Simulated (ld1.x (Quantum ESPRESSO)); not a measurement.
# Pseudopotential generation for mercury: ultrasoft, PBE, part 2 of 2

Task: generate the file, and judge it by its errors in other configurations, its logarithmic derivatives, its ghosts and its cutoff.

ld1.x (Quantum ESPRESSO) 7.5; PBE, scalar-relativistic. The steps go on from the part before.

### 3 Testing the new file in other configurations

Contents of Hg.test.in:

```
 &input
   title='Hg', zed=80., rel=1, dft='PBE', iswitch=2,
   config='[Xe] 4f14 5d10 6s1 6p1'
 /
 &test
   file_pseudo='Hg.UPF', nconf=8,
   configts(1)='5d10 6s1 6p1',
   configts(2)='5d10 6s2 6p0',
   configts(3)='5d10 6s1 6p0',
   configts(4)='5d10 6s0 6p0',
   configts(5)='5d10 6s0 6p2',
   configts(6)='5d9 6s2 6p1',
   configts(7)='5d10 6s1.5 6p0',
   configts(8)='5d8 6s0 6p0'
 /
```

The run is started by

```bash
$ ld1.x < Hg.test.in > Hg.test.out
```

Hg.test.out, the pseudopotential blocks, each with the warnings that came before it:

```text
     ---------------------- Testing the pseudopotential ----------------------

     Hg
     scalar relativistic calculation

     atomic number is 80.00   valence charge is 12.00
     dft =PBE   lsd =0 sic =0 latt =0  beta=0.20 tr2=1.0E-14
     mesh =1279 r(mesh) =  98.78773 xmin = -7.00 dx = 0.01250

     n l     nl             e AE (Ry)        e PS (Ry)    De AE-PS (Ry)
     3 2     5D   1(10.00)       -0.88438       -0.88439        0.00001
     1 0     6S   1( 1.00)       -0.61674       -0.61674        0.00000
     2 1     6P   1( 1.00)       -0.15271       -0.15271        0.00000

     eps = 7.5E-16  iter =  4

     Etot =  -39244.988876 Ry,  -19622.494438 Ha, -533955.275261 eV
     Etotps =  -112.761576 Ry,     -56.380788 Ha,   -1534.199403 eV

     Ekin =      63.881653 Ry,      31.940827 Ha,     869.154172 eV
     Encl =    -224.668275 Ry,    -112.334137 Ha,   -3056.767603 eV
     Ehrt =      76.267058 Ry,      38.133529 Ha,    1037.666191 eV
     Ecxc =     -45.903254 Ry,     -22.951627 Ha,    -624.545591 eV
     (Ecc =     -28.869161 Ry,     -14.434580 Ha,    -392.784940 eV)
     Epseu=      17.661241 Ry,       8.830621 Ha,     240.293429 eV

     ---------------------- End of pseudopotential test ----------------------

     ---------------------- Testing the pseudopotential ----------------------

     Hg
     scalar relativistic calculation

     atomic number is 80.00   valence charge is 12.00
     dft =PBE   lsd =0 sic =0 latt =0  beta=0.20 tr2=1.0E-14
     mesh =1279 r(mesh) =  98.78773 xmin = -7.00 dx = 0.01250

     n l     nl             e AE (Ry)        e PS (Ry)    De AE-PS (Ry)
     3 2     5D   1(10.00)       -0.72470       -0.72482        0.00011
     1 0     6S   1( 2.00)       -0.50100       -0.50047       -0.00053
     2 1     6P   1( 0.00)       -0.07687       -0.07693        0.00005

     eps = 5.6E-15  iter = 14

     Etot =  -39245.432733 Ry,  -19622.716367 Ha, -533961.314251 eV
     Etotps =  -113.205258 Ry,     -56.602629 Ha,   -1540.235994 eV
     dEtot_ae =      -0.443858 Ry
     dEtot_ps =      -0.443681 Ry,   Delta E=      -0.000176 Ry

     Ekin =      62.971683 Ry,      31.485842 Ha,     856.773400 eV
     Encl =    -227.182048 Ry,    -113.591024 Ha,   -3090.969222 eV
     Ehrt =      78.145403 Ry,      39.072701 Ha,    1063.222371 eV
     Ecxc =     -46.099757 Ry,     -23.049879 Ha,    -627.219151 eV
     (Ecc =     -28.869161 Ry,     -14.434580 Ha,    -392.784940 eV)
     Epseu=      18.959461 Ry,       9.479730 Ha,     257.956607 eV

     ---------------------- End of pseudopotential test ----------------------

     ---------------------- Testing the pseudopotential ----------------------

     Hg
     scalar relativistic calculation

     atomic number is 80.00   valence charge is 12.00
     dft =PBE   lsd =0 sic =0 latt =0  beta=0.20 tr2=1.0E-14
     mesh =1279 r(mesh) =  98.78773 xmin = -7.00 dx = 0.01250

     n l     nl             e AE (Ry)        e PS (Ry)    De AE-PS (Ry)
     3 2     5D   1(10.00)       -1.38485       -1.38482       -0.00004
     1 0     6S   1( 1.00)       -1.08135       -1.08150        0.00014
     2 1     6P   1( 0.00)       -0.54743       -0.54745        0.00003

     eps = 6.7E-15  iter =  6

     Etot =  -39244.647215 Ry,  -19622.323607 Ha, -533950.626722 eV
     Etotps =  -112.419751 Ry,     -56.209876 Ha,   -1529.548634 eV
     dEtot_ae =       0.341661 Ry
     dEtot_ps =       0.341825 Ry,   Delta E=      -0.000164 Ry

     Ekin =      64.019608 Ry,      32.009804 Ha,     871.031146 eV
     Encl =    -218.593908 Ry,    -109.296954 Ha,   -2974.121635 eV
     Ehrt =      70.520106 Ry,      35.260053 Ha,     959.474919 eV
     Ecxc =     -45.621084 Ry,     -22.810542 Ha,    -620.706467 eV
     (Ecc =     -28.869161 Ry,     -14.434580 Ha,    -392.784940 eV)
     Epseu=      17.255527 Ry,       8.627763 Ha,     234.773404 eV

     ---------------------- End of pseudopotential test ----------------------

     ---------------------- Testing the pseudopotential ----------------------

     Hg
     scalar relativistic calculation

     atomic number is 80.00   valence charge is 12.00
     dft =PBE   lsd =0 sic =0 latt =0  beta=0.20 tr2=1.0E-14
     mesh =1279 r(mesh) =  98.78773 xmin = -7.00 dx = 0.01250

     n l     nl             e AE (Ry)        e PS (Ry)    De AE-PS (Ry)
     3 2     5D   1(10.00)       -2.11540       -2.11712        0.00172
     1 0     6S   1( 0.00)       -1.71684       -1.71950        0.00266
     2 1     6P   1( 0.00)       -1.09195       -1.09294        0.00099

     eps = 1.3E-16  iter =  7

     Etot =  -39243.252559 Ry,  -19621.626280 Ha, -533931.651472 eV
     Etotps =  -111.023395 Ry,     -55.511698 Ha,   -1510.550246 eV
     dEtot_ae =       1.736316 Ry
     dEtot_ps =       1.738181 Ry,   Delta E=      -0.001865 Ry

     Ekin =      65.242373 Ry,      32.621186 Ha,     887.667704 eV
     Encl =    -208.653419 Ry,    -104.326709 Ha,   -2838.874388 eV
     Ehrt =      62.718281 Ry,      31.359140 Ha,     853.325680 eV
     Ecxc =     -45.085749 Ry,     -22.542874 Ha,    -613.422859 eV
     (Ecc =     -28.869161 Ry,     -14.434580 Ha,    -392.784940 eV)
     Epseu=      14.755119 Ry,       7.377559 Ha,     200.753617 eV

     ---------------------- End of pseudopotential test ----------------------

     ---------------------- Testing the pseudopotential ----------------------

     Hg
     scalar relativistic calculation

     atomic number is 80.00   valence charge is 12.00
     dft =PBE   lsd =0 sic =0 latt =0  beta=0.20 tr2=1.0E-14
     mesh =1279 r(mesh) =  98.78773 xmin = -7.00 dx = 0.01250

     n l     nl             e AE (Ry)        e PS (Ry)    De AE-PS (Ry)
     3 2     5D   1(10.00)       -1.01557       -1.01585        0.00027
     1 0     6S   1( 0.00)       -0.70677       -0.70766        0.00088
     2 1     6P   1( 2.00)       -0.21092       -0.21099        0.00007

     eps = 2.9E-15  iter =  9

     Etot =  -39244.508455 Ry,  -19622.254227 Ha, -533948.738796 eV
     Etotps =  -112.280635 Ry,     -56.140317 Ha,   -1527.655857 eV
     dEtot_ae =       0.480421 Ry
     dEtot_ps =       0.480942 Ry,   Delta E=      -0.000521 Ry

     Ekin =      64.822116 Ry,      32.411058 Ha,     881.949816 eV
     Encl =    -222.386411 Ry,    -111.193206 Ha,   -3025.721264 eV
     Ehrt =      74.766033 Ry,      37.383017 Ha,    1017.243706 eV
     Ecxc =     -45.741677 Ry,     -22.870839 Ha,    -622.347225 eV
     (Ecc =     -28.869161 Ry,     -14.434580 Ha,    -392.784940 eV)
     Epseu=      16.259305 Ry,       8.129652 Ha,     221.219111 eV

     ---------------------- End of pseudopotential test ----------------------

     ---------------------- Testing the pseudopotential ----------------------

     Hg
     scalar relativistic calculation

     atomic number is 80.00   valence charge is 12.00
     dft =PBE   lsd =0 sic =0 latt =0  beta=0.20 tr2=1.0E-14
     mesh =1279 r(mesh) =  98.78773 xmin = -7.00 dx = 0.01250

     n l     nl             e AE (Ry)        e PS (Ry)    De AE-PS (Ry)
     3 2     5D   1( 9.00)       -1.05159       -1.05567        0.00408
     1 0     6S   1( 2.00)       -0.68137       -0.68073       -0.00064
     2 1     6P   1( 1.00)       -0.17516       -0.17516       -0.00000

     eps = 3.5E-16  iter = 17

     Etot =  -39244.670417 Ry,  -19622.335208 Ha, -533950.942405 eV
     Etotps =  -112.440986 Ry,     -56.220493 Ha,   -1529.837549 eV
     dEtot_ae =       0.318459 Ry
     dEtot_ps =       0.320590 Ry,   Delta E=      -0.002131 Ry

     Ekin =      60.422874 Ry,      30.211437 Ha,     822.095084 eV
     Encl =    -222.172187 Ry,    -111.086093 Ha,   -3022.806596 eV
     Ehrt =      74.477639 Ry,      37.238820 Ha,    1013.319907 eV
     Ecxc =     -45.498777 Ry,     -22.749388 Ha,    -619.042397 eV
     (Ecc =     -28.869161 Ry,     -14.434580 Ha,    -392.784940 eV)
     Epseu=      20.329464 Ry,      10.164732 Ha,     276.596453 eV

     ---------------------- End of pseudopotential test ----------------------

     ---------------------- Testing the pseudopotential ----------------------

     Hg
     scalar relativistic calculation

     atomic number is 80.00   valence charge is 12.00
     dft =PBE   lsd =0 sic =0 latt =0  beta=0.20 tr2=1.0E-14
     mesh =1279 r(mesh) =  98.78773 xmin = -7.00 dx = 0.01250

     n l     nl             e AE (Ry)        e PS (Ry)    De AE-PS (Ry)
     3 2     5D   1(10.00)       -1.04467       -1.04455       -0.00011
     1 0     6S   1( 1.50)       -0.78314       -0.78278       -0.00036
     2 1     6P   1( 0.00)       -0.29976       -0.29974       -0.00003

     eps = 3.6E-15  iter = 12

     Etot =  -39245.112551 Ry,  -19622.556276 Ha, -533956.957948 eV
     Etotps =  -112.885194 Ry,     -56.442597 Ha,   -1535.881306 eV
     dEtot_ae =      -0.123675 Ry
     dEtot_ps =      -0.123618 Ry,   Delta E=      -0.000058 Ry

     Ekin =      63.469568 Ry,      31.734784 Ha,     863.547464 eV
     Encl =    -223.066187 Ry,    -111.533094 Ha,   -3034.970090 eV
     Ehrt =      74.376924 Ry,      37.188462 Ha,    1011.949607 eV
     Ecxc =     -45.869121 Ry,     -22.934561 Ha,    -624.081187 eV
     (Ecc =     -28.869161 Ry,     -14.434580 Ha,    -392.784940 eV)
     Epseu=      18.203622 Ry,       9.101811 Ha,     247.672900 eV

     ---------------------- End of pseudopotential test ----------------------

     Warning: n=1, l=0 expected 0 nodes, found 1
     ---------------------- Testing the pseudopotential ----------------------

     Hg
     scalar relativistic calculation

     atomic number is 80.00   valence charge is 12.00
     dft =PBE   lsd =0 sic =0 latt =0  beta=0.20 tr2=1.0E-14
     mesh =1279 r(mesh) =  98.78773 xmin = -7.00 dx = 0.01250

     n l     nl             e AE (Ry)        e PS (Ry)    De AE-PS (Ry)
     3 2     5D   1( 8.00)       -4.20591       -4.23857        0.03266  !
     1 0     6S   1( 0.00)       -3.36327       -4.28019        0.91692  !
     2 1     6P   1( 0.00)       -2.51656       -2.53027        0.01371  !

     eps = 2.0E-15  iter =  7

     Etot =  -39236.984425 Ry,  -19618.492212 Ha, -533846.369154 eV
     Etotps =  -104.724583 Ry,     -52.362292 Ha,   -1424.850542 eV
     dEtot_ae =       8.004451 Ry
     dEtot_ps =       8.036993 Ry,   Delta E=      -0.032542 Ry

     Ekin =      59.033632 Ry,      29.516816 Ha,     803.193485 eV
     Encl =    -177.924257 Ry,     -88.962129 Ha,   -2420.782846 eV
     Ehrt =      43.191143 Ry,      21.595571 Ha,     587.645434 eV
     Ecxc =     -42.653954 Ry,     -21.326977 Ha,    -580.336605 eV
     (Ecc =     -28.869161 Ry,     -14.434580 Ha,    -392.784940 eV)
     Epseu=      13.628853 Ry,       6.814426 Ha,     185.429990 eV

     ---------------------- End of pseudopotential test ----------------------
```

Energies count from the reference configuration 5d10 6s1 6p1; the error is all-electron less pseudo. A star marks tests that logged a warning. The frozen-core shift comes from a second all-electron run, not shown, with the core orbitals held at their reference shape; it is that run's ΔE less the relaxed one.

```csv
valence configuration,charge,ΔE all-electron (eV),error AE − PS (meV),frozen-core shift (meV)
5d10 6s2 6p0,0,-6.039,-2.4,-1.2
5d10 6s1 6p0,+1,4.649,-2.2,+2.4
5d10 6s0 6p0,+2,23.624,-25,+11
5d10 6s0 6p2,0,6.536,-7.1,+2.0
5d9 6s2 6p1,0,4.333,-29,+28
5d10 6s1.5 6p0,+0.5,-1.683,-0.8,0.0
5d8 6s0 6p0 *,+4,108.906,-443,+363
```

### 4 Scattering by logarithmic derivatives

Taken from the files of the generation run. The phase is arctan(r·u′/u) with u = r·R, unwrapped, with energies in Ry. A pole is an energy at which the radial function vanishes at the test radius. The pseudo phase is shifted by a multiple of π to meet the all-electron one at the reference energy. Levels narrower than the energy grid can be missing from the poles. The last column is the largest difference on the grid between −1 and +1 Ry.

| channel | radius (bohr) | reference (Ry) | poles AE | poles PS | window around the reference with phases within 0.05 rad (Ry) | largest difference near zero (rad) |
| --- | --- | --- | --- | --- | --- | --- |
| s | 2.96 | -0.62 | 0.34 | 0.34 | the whole range | 0.000 |
| p | 2.96 | -0.15 | 1.69 | 1.69 | below 3.8 | 0.000 |
| d | 2.96 | -0.88 | -0.76, 3.99 | -0.76, 3.99 | the whole range | 0.000 |

Phases (rad) along the scan:

| E (Ry) | p AE | p PS | s AE | s PS |
| --- | --- | --- | --- | --- |
| -3.00 | 1.357 | 1.356 | 1.335 | 1.335 |
| -2.52 | 1.333 | 1.332 | 1.299 | 1.299 |
| -2.04 | 1.298 | 1.298 | 1.239 | 1.239 |
| -1.56 | 1.244 | 1.244 | 1.112 | 1.112 |
| -1.08 | 1.147 | 1.147 | 0.670 | 0.670 |
| -0.60 | 0.916 | 0.916 | -0.921 | -0.921 |
| -0.12 | 0.079 | 0.079 | -1.429 | -1.429 |
| 0.36 | -1.056 | -1.057 | -1.576 | -1.576 |
| 0.84 | -1.383 | -1.383 | -1.659 | -1.659 |
| 1.32 | -1.511 | -1.511 | -1.729 | -1.729 |
| 1.80 | -1.586 | -1.586 | -1.811 | -1.811 |
| 2.28 | -1.643 | -1.644 | -1.944 | -1.943 |
| 2.76 | -1.698 | -1.701 | -2.254 | -2.249 |
| 3.24 | -1.764 | -1.775 | -3.237 | -3.220 |
| 3.72 | -1.867 | -1.910 | -4.139 | -4.132 |
| 4.20 | -2.086 | -2.376 | -4.416 | -4.414 |
| 4.68 | -2.818 | -4.061 | -4.532 | -4.532 |

### 5 Cutoff and ghost test in a Bessel basis

This step uses the generator's waves and projectors in a separate script. Basis: spherical Bessel functions vanishing at 20 bohr, q² up to the cutoff; potential fixed at the reference.

All-electron valence levels (Ry): 6s -0.6167, 6p -0.1527, 5d -0.8844. The lowest levels of each channel (Ry) by cutoff; the last column sums, over occupied levels, occupation times the distance from the level at 400 Ry. A positive value at high cutoff is not a bound level.

| cutoff (Ry) | s #1 | s #2 | p #1 | p #2 | d #1 | f #1 | Σ f·Δε (mRy) |
| --- | --- | --- | --- | --- | --- | --- | --- |
| 8 | -13.7253 | -0.6162 | -0.1527 | 0.0217 | -0.0320 | 0.0920 | 8526.0 |
| 12 | -63.9897 | -0.6164 | -0.1527 | 0.0217 | -0.2047 | 0.0920 | 6798.4 |
| 18 | -164.7738 | -0.6167 | -7.5444 | -0.1527 | -0.4816 | 0.0920 | 4029.5 |
| 30 | -264.3567 | -0.6168 | -27.7344 | -0.1527 | -0.7649 | 0.0920 | 1195.9 |
| 40 | -290.3571 | -0.6168 | -35.9041 | -0.1527 | -0.8592 | 0.0920 | 253.1 |
| 50 | -293.6598 | -0.6168 | -40.4537 | -0.1527 | -0.8800 | 0.0920 | 45.3 |
| 60 | -293.9912 | -0.6168 | -42.3429 | -0.1527 | -0.8836 | 0.0920 | 8.7 |
| 90 | -294.0483 | -0.6168 | -43.9757 | -0.1527 | -0.8843 | 0.0920 | 2.5 |
| 110 | -294.0581 | -0.6168 | -44.1474 | -0.1527 | -0.8844 | 0.0920 | 0.9 |
| 140 | -294.0610 | -0.6168 | -44.1883 | -0.1527 | -0.8844 | 0.0920 | 0.6 |
| 400 | -294.0628 | -0.6168 | -44.1970 | -0.1527 | -0.8845 | 0.0920 | 0.0 |

The sum stays within 10 mRy from 60 Ry and within 1 mRy from 110 Ry. The sum leaves out empty levels, which can need more. Ghost test: ghost states, bound below the all-electron valence or empty levels of the same l: s at -4000.9 eV, p at -601.3 eV.

### 6 Results

What follows sums up all 2 parts.

| quantity | value |
| --- | --- |
| cutoffs for 10 and 1 mRy, occupied levels | 60 Ry and 110 Ry |
| bound ghosts | s at -4000.93 eV, p at -601.33 eV |
| largest test error (AE − PS) | -443 meV, for 5d8 6s0 6p0 (this test logged a warning) |
| largest phase difference near zero energy, channels read | 0.000 rad |
| lowest eigenvalue of the overlap (Bessel basis) | 0.034 (s) |
| density cutoff estimated by the generator | 360 Ry |

In words: It has a bound ghost (s, p), a state that the atom doesn't have, and that rules the file out. Close by lies the frozen 4p level (-579.1 eV). The worst unpolarised test, 5d8 6s0 6p0, is off by 443 meV on 108.9 eV; by total energies transferability rates as poor. That test lies far up in energy; among those under 40 eV, nearer to bonding, the largest error is 29 meV. Freezing the core accounts for most of it. By its cutoff, 60 Ry for the looser tolerance, it is of middling hardness. The slowest occupied level is 5d: taken alone it needs 60 Ry to come within 1 mRy, against 8 Ry for 6s. Near zero energy the phases of the channels with partial waves agree within 0.001 rad. These are tests on the free atom; a crystal test is still owed.

The run behind this took 2.4 s on one thread of Arm Neoverse V2. The machine was shared, so the time is rough.
